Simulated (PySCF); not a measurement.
**Ways to converge the SCF of GeSe**

Do solver options change the result for GeSe, or only the number of cycles?

The runs use PySCF 2.14.0; method and basis as typed in the scripts.

4 further runs of the same task are left out: 4 that didn't finish.

**1. The system as given**

GeSe: 2 atoms, charge 0, spin multiplicity 1.

Bond lengths: Ge1–Se2 2.616 Å.

**2. The run that the others are compared with**

input.py reads:

```python
from pyscf import gto, scf, mp

mol = gto.M(
    atom='Ge 0 0 0; Se 0 0 2.616',
    basis='cc-pvdz-dk',
    charge=0,
    spin=0,
    symmetry=True,
    verbose=4,
)
mf = scf.RHF(mol)
mf = mf.sfx2c1e()
mf.kernel()
mp.MP2(mf, frozen=18).kernel()
mf.dip_moment()
print('orbital energies (hartree):', mf.mo_energy[..., max(0, mol.nelec[1]-3):mol.nelec[0]+3].round(4))
```

Launch:

```
> python input.py
```

The log of this run is left out.

Base result: E(SCF) = -4524.975337 Eh, 11 cycles, E(MP2) − E(SCF) = -0.23700 Eh, μ = 4.99 D (of the SCF density).

The bond length is a typed value, not an optimised one.

**3. DIIS space 20**

Variant 1 changes DIIS space: default → 20.

input.py: that of step 2 with these lines changed.

```diff
@@ -12,2 +12,3 @@
 mf = mf.sfx2c1e()
+mf.diis_space = 20
 mf.kernel()
```

Launch:

```
> python input.py
```

Output:

```text
PySCF version 2.14.0

[INPUT] verbose = 4
[INPUT] num. atoms = 2
[INPUT] num. electrons = 66
[INPUT] charge = 0
[INPUT] spin (= nelec alpha-beta = 2S) = 0
[INPUT] symmetry True subgroup None
[INPUT] Mole.unit = angstrom
[INPUT] Symbol           X                Y                Z      unit          X                Y                Z       unit  Magmom
[INPUT]  1 Ge     0.000000000000   0.000000000000   0.000000000000 AA    0.000000000000   0.000000000000   0.000000000000 Bohr   0.0
[INPUT]  2 Se     0.000000000000   0.000000000000   2.616000000000 AA    0.000000000000   0.000000000000   4.943523541862 Bohr   0.0

nuclear repulsion = 220.085934816881
point group symmetry = Coov
symmetry origin: [0.         0.         2.54666364]
symmetry axis x: [1. 0. 0.]
symmetry axis y: [0. 1. 0.]
symmetry axis z: [0. 0. 1.]
num. orbitals of irrep A1 = 22
num. orbitals of irrep E1x = 12
num. orbitals of irrep E1y = 12
num. orbitals of irrep E2x = 4
num. orbitals of irrep E2y = 4
number of shells = 12
number of NR pGTOs = 154
number of NR cGTOs = 54
basis = cc-pvdz-dk
ecp = {}

******** <class 'pyscf.x2c.sfx2c1e.sfX2C1eSymAdaptedRHF'> ********
method = sfX2C1eSymAdaptedRHF
initial guess = minao
damping factor = 0
level_shift factor = 0
DIIS = <class 'pyscf.scf.diis.CDIIS'>
diis_start_cycle = 1
diis_space = 20
diis_damp = 0
SCF conv_tol = 1e-09
SCF conv_tol_grad = None
SCF max_cycles = 50
direct_scf = True
direct_scf_tol = 1e-13

******** <class 'pyscf.x2c.sfx2c1e.SpinFreeX2CHelper'> ********
approx = 1e
xuncontract = 1
Freeze 0 electrons in irreps []
    66 free electrons in irreps A1 E1x E1y E2x E2y
Set gradient conv threshold to 3.16228e-05
Initial guess from minao.
init E= -4524.63489270563
HOMO (A1) = -0.28139703134606  LUMO (E1y) = -0.0447411932891517  gap/eV = 6.43973
cycle= 1 E= -4524.79543128761  delta_E= -0.161  |g|= 0.533  |ddm|= 1.12
HOMO (E1y) = -0.218743284228522  LUMO (E1y) = -0.0728388376866989  gap/eV = 3.97026
cycle= 2 E= -4524.24850092439  delta_E= 0.547  |g|= 1.29  |ddm|= 1.92
HOMO (E1y) = -0.273023521742009  LUMO (E1y) = -0.048885310072232  gap/eV = 6.09911
cycle= 3 E= -4524.97169004742  delta_E= -0.723  |g|= 0.0663  |ddm|= 1.21
HOMO (E1y) = -0.299673622348089  LUMO (E1y) = -0.0253463707176574  gap/eV = 7.46482
cycle= 4 E= -4524.97432814875  delta_E= -0.00264  |g|= 0.0211  |ddm|= 0.109
HOMO (E1y) = -0.304930161525369  LUMO (E1y) = -0.0222530710314943  gap/eV = 7.69204
cycle= 5 E= -4524.97496536923  delta_E= -0.000637  |g|= 0.0108  |ddm|= 0.0562
HOMO (E1y) = -0.303442508161514  LUMO (E1y) = -0.022058546484832  gap/eV = 7.65685
cycle= 6 E= -4524.97517773685  delta_E= -0.000212  |g|= 0.00759  |ddm|= 0.0327
HOMO (E1y) = -0.30338408039255  LUMO (E1y) = -0.0227188276092409  gap/eV = 7.63729
cycle= 7 E= -4524.97530627559  delta_E= -0.000129  |g|= 0.00294  |ddm|= 0.033
HOMO (E1y) = -0.303234983581431  LUMO (E1y) = -0.0225175185513611  gap/eV = 7.63871
cycle= 8 E= -4524.97533722345  delta_E= -3.09e-05  |g|= 0.000712  |ddm|= 0.0257
HOMO (E1y) = -0.303366795134936  LUMO (E1y) = -0.0224058474308773  gap/eV = 7.64534
cycle= 9 E= -4524.97533747761  delta_E= -2.54e-07  |g|= 6.93e-05  |ddm|= 0.00118
HOMO (E1y) = -0.303371692672821  LUMO (E1y) = -0.022393736411653  gap/eV = 7.64580
cycle= 10 E= -4524.97533747956  delta_E= -1.96e-09  |g|= 7.36e-06  |ddm|= 0.000104
HOMO (E1y) = -0.303373315367691  LUMO (E1y) = -0.0223942654549933  gap/eV = 7.64583
cycle= 11 E= -4524.97533747959  delta_E= -2.82e-11  |g|= 9.76e-07  |ddm|= 1.83e-05
HOMO (E1y) = -0.303373579239942  LUMO (E1y) = -0.0223941599253743  gap/eV = 7.64584
Extra cycle  E= -4524.97533747959  delta_E= -1.82e-12  |g|= 3.19e-07  |ddm|= 2.16e-06
converged SCF energy = -4524.97533747959

******** <class 'pyscf.mp.mp2.RMP2'> ********
nocc = 15, nmo = 36
frozen orbitals 18
E(RMP2) = -4525.21234221603  E_corr = -0.237004736440948
E(SCS-RMP2) = -4525.2016321118  E_corr = -0.226294632209522
E_corr(same-spin) = -0.0670512132918653
E_corr(oppo-spin) = -0.169953523149083
Dipole moment(X, Y, Z, Debye): -0.00000,  0.00000, -4.98523
orbital energies (hartree): [-0.3416 -0.3034 -0.3034 -0.0224 -0.0224  0.0779]
```

Wall time 1.5 s (1 thread, shared host).

Result: E(SCF) = -4524.975337 Eh (no change), 11 cycles, E(MP2) − E(SCF) = -0.23700 Eh, μ = 4.99 D (of the SCF density).

**4. Smearing width 0.05 hartree**

Variant 2 changes smearing width: none → 0.05 hartree; step after the SCF: mp2 → none.

input.py: that of step 2 with these lines changed.

```diff
@@ -1,2 +1,2 @@
-from pyscf import gto, scf, mp
+from pyscf import gto, scf
 
@@ -12,4 +12,4 @@
 mf = mf.sfx2c1e()
+mf = scf.addons.smearing_(mf, sigma=0.05, method='fermi')
 mf.kernel()
-mp.MP2(mf, frozen=18).kernel()
 mf.dip_moment()
```

Launch:

```
> python input.py
```

Output:

```text
[... 30 set-up lines left out, the same as in an earlier log ...]
******** <class 'pyscf.scf.smearing.SmearingsfX2C1eSymAdaptedRHF'> ********
method = SmearingsfX2C1eSymAdaptedRHF
[... 5 set-up lines left out, the same as in an earlier log ...]
diis_space = 8
[... 14 set-up lines left out, the same as in an earlier log ...]
init E= -4524.63489270563
    sigma = 0.05  Optimized mu = -0.156176438198  entropy = 2.97002662064
    Total E(T) = -4524.74778367657  Free energy = -4524.89628500761  E0 = -4524.82203434209
cycle= 1 E= -4524.74778367657  delta_E= -0.113  |g|= 0.435  |ddm|= 0.925
    sigma = 0.05  Optimized mu = -0.154651042078  entropy = 4.6787904298
    Total E(T) = -4524.45408275608  Free energy = -4524.68802227757  E0 = -4524.57105251682
cycle= 2 E= -4524.45408275608  delta_E= 0.294  |g|= 0.765  |ddm|= 1.22
    sigma = 0.05  Optimized mu = -0.168554413107  entropy = 2.87991628139
    Total E(T) = -4524.85506210519  Free energy = -4524.99905791926  E0 = -4524.92706001223
cycle= 3 E= -4524.85506210519  delta_E= -0.401  |g|= 0.0576  |ddm|= 0.804
    sigma = 0.05  Optimized mu = -0.162875542949  entropy = 2.49462912784
    Total E(T) = -4524.87858941322  Free energy = -4525.00332086961  E0 = -4524.94095514142
cycle= 4 E= -4524.87858941322  delta_E= -0.0235  |g|= 0.0297  |ddm|= 0.117
    sigma = 0.05  Optimized mu = -0.163337032499  entropy = 2.32802754375
    Total E(T) = -4524.88787494047  Free energy = -4525.00427631766  E0 = -4524.94607562906
cycle= 5 E= -4524.88787494047  delta_E= -0.00929  |g|= 0.00861  |ddm|= 0.0688
    sigma = 0.05  Optimized mu = -0.162618594929  entropy = 2.32642847489
    Total E(T) = -4524.88806032291  Free energy = -4525.00438174666  E0 = -4524.94622103479
cycle= 6 E= -4524.88806032291  delta_E= -0.000185  |g|= 0.0027  |ddm|= 0.0217
    sigma = 0.05  Optimized mu = -0.162928714685  entropy = 2.33337677119
    Total E(T) = -4524.88775052907  Free energy = -4525.00441936763  E0 = -4524.94608494835
cycle= 7 E= -4524.88775052907  delta_E= 0.00031  |g|= 0.00134  |ddm|= 0.0169
    sigma = 0.05  Optimized mu = -0.162810486194  entropy = 2.32933793719
    Total E(T) = -4524.88796085092  Free energy = -4525.00442774778  E0 = -4524.94619429935
cycle= 8 E= -4524.88796085092  delta_E= -0.00021  |g|= 0.000588  |ddm|= 0.0111
    sigma = 0.05  Optimized mu = -0.162778267989  entropy = 2.3299362125
    Total E(T) = -4524.88793121393  Free energy = -4525.00442802455  E0 = -4524.94617961924
cycle= 9 E= -4524.88793121393  delta_E= 2.96e-05  |g|= 4.67e-05  |ddm|= 0.00164
    sigma = 0.05  Optimized mu = -0.162781629759  entropy = 2.33037024993
    Total E(T) = -4524.88790951535  Free energy = -4525.00442802784  E0 = -4524.9461687716
cycle= 10 E= -4524.88790951535  delta_E= 2.17e-05  |g|= 9.2e-06  |ddm|= 0.000196
    sigma = 0.05  Optimized mu = -0.162782305598  entropy = 2.33033607509
    Total E(T) = -4524.88791122413  Free energy = -4525.00442802789  E0 = -4524.94616962601
cycle= 11 E= -4524.88791122413  delta_E= -1.71e-06  |g|= 2.28e-06  |ddm|= 2.3e-05
    sigma = 0.05  Optimized mu = -0.162782109361  entropy = 2.33034038552
    Total E(T) = -4524.88791100861  Free energy = -4525.00442802789  E0 = -4524.94616951825
cycle= 12 E= -4524.88791100861  delta_E= 2.16e-07  |g|= 3.72e-07  |ddm|= 5.61e-06
    sigma = 0.05  Optimized mu = -0.162782130348  entropy = 2.33034044993
    Total E(T) = -4524.8879110054  Free energy = -4525.00442802789  E0 = -4524.94616951665
cycle= 13 E= -4524.8879110054  delta_E= 3.22e-09  |g|= 3.35e-08  |ddm|= 8.4e-07
    sigma = 0.05  Optimized mu = -0.162782133602  entropy = 2.33034055349
    Total E(T) = -4524.88791100022  Free energy = -4525.00442802789  E0 = -4524.94616951406
cycle= 14 E= -4524.88791100022  delta_E= 5.18e-09  |g|= 2.09e-08  |ddm|= 4.81e-08
    sigma = 0.05  Optimized mu = -0.1627821344  entropy = 2.33034058219
    Total E(T) = -4524.88791099878  Free energy = -4525.00442802789  E0 = -4524.94616951334
cycle= 15 E= -4524.88791099878  delta_E= 1.44e-09  |g|= 1.64e-08  |ddm|= 1.97e-08
    sigma = 0.05  Optimized mu = -0.162782135034  entropy = 2.33034060517
    Total E(T) = -4524.88791099763  Free energy = -4525.00442802789  E0 = -4524.94616951276
cycle= 16 E= -4524.88791099763  delta_E= 1.15e-09  |g|= 8.67e-09  |ddm|= 4.54e-08
    sigma = 0.05  Optimized mu = -0.162782136948  entropy = 2.33034068503
    Total E(T) = -4524.88791099364  Free energy = -4525.00442802789  E0 = -4524.94616951077
cycle= 17 E= -4524.88791099364  delta_E= 3.99e-09  |g|= 3.31e-09  |ddm|= 5.01e-08
    sigma = 0.05  Optimized mu = -0.162782136954  entropy = 2.33034068417
    Total E(T) = -4524.88791099369  Free energy = -4525.00442802789  E0 = -4524.94616951079
cycle= 18 E= -4524.88791099369  delta_E= -4.27e-11  |g|= 3.09e-09  |ddm|= 2.76e-09
    sigma = 0.05  Optimized mu = -0.162782136632  entropy = 2.33034069577
    Total E(T) = -4524.88791099311  Free energy = -4525.0044280279  E0 = -4524.9461695105
Extra cycle  E= -4524.88791099311  delta_E= 5.78e-10  |g|= 3.43e-09  |ddm|= 8.73e-09
converged SCF energy = -4524.88791099311
Dipole moment(X, Y, Z, Debye): -0.00000,  0.00000, -4.30748
orbital energies (hartree): [-0.3401 -0.2983 -0.2983 -0.035  -0.035   0.0739]
```

It took 1.5 s on 1 thread, shared host.

Result: E(SCF) = -4524.887911 Eh (+2.3790 eV from the base), μ = 4.31 D.

The energy is that at the smeared occupations, without the entropy term.

**5. Second-order solver on**

Variant 3 changes second-order solver: off → on.

input.py: that of step 2 with these lines changed.

```diff
@@ -12,2 +12,3 @@
 mf = mf.sfx2c1e()
+mf = mf.newton()
 mf.kernel()
```

Launch:

```
> python input.py
```

Output:

```text
[... 32 set-up lines left out, the same as in an earlier log ...]
******** <class 'pyscf.soscf.newton_ah.SecondOrdersfX2C1eSymAdaptedRHF'> ********
method = SecondOrdersfX2C1eSymAdaptedRHF
[... 16 set-up lines left out, the same as in an earlier log ...]
******** <class 'pyscf.x2c.sfx2c1e.sfX2C1eSymAdaptedRHF'> Newton solver flags ********
SCF tol = 1e-09
conv_tol_grad = None
max. SCF cycles = 50
[... 2 set-up lines left out, the same as in an earlier log ...]
max_cycle_inner = 12
max_stepsize = 0.05
ah_start_tol = 1e+09
ah_level_shift = 0
ah_conv_tol = 1e-12
ah_lindep = 1e-14
ah_start_cycle = 1
ah_max_cycle = 40
ah_grad_trust_region = 2.5
kf_interval = 4
kf_trust_region = 5
canonicalization = True
Set conv_tol_grad to 3.16228e-05
[... 1 set-up line left out, the same as in an earlier log ...]
HOMO (A1) = -0.28139703134606  LUMO (E1y) = -0.0447411932891517  gap/eV = 6.43973
Initial guess E= -4524.79543128761  |g|= 0.533164
macro= 0  E= -4524.95186529827  delta_E= -0.156434  |g|= 0.227568  3 KF 12 JK
macro= 1  E= -4524.97510447919  delta_E= -0.0232392  |g|= 0.0315856  3 KF 9 JK
macro= 2  E= -4524.97533747951  delta_E= -0.000233  |g|= 4.78633e-05  3 KF 11 JK
macro= 3  E= -4524.97533747959  delta_E= -7.54881e-11  |g|= 1.23979e-05  1 KF 3 JK
Canonicalize SCF orbitals
macro X = 4  E=-4524.97533747959  |g|= 1.23979e-05  total 11 KF 40 JK
converged SCF energy = -4524.97533747959

******** <class 'pyscf.mp.mp2.RMP2'> ********
nocc = 15, nmo = 36
frozen orbitals 18
E(RMP2) = -4525.21234234466  E_corr = -0.237004865069024
E(SCS-RMP2) = -4525.20163222942  E_corr = -0.22629474982678
E_corr(same-spin) = -0.0670512556800553
E_corr(oppo-spin) = -0.169953609388968
Dipole moment(X, Y, Z, Debye): -0.00000,  0.00000, -4.98522
orbital energies (hartree): [-0.3416 -0.3034 -0.3034 -0.0224 -0.0224  0.0779]
```

Wall time 1.6 s (1 thread, shared host).

This run: E(SCF) = -4524.975337 Eh (no change), 4 macro-iterations, E(MP2) − E(SCF) = -0.23700 Eh, μ = 4.99 D (of the SCF density).

(Continued in part 2 of 2.)
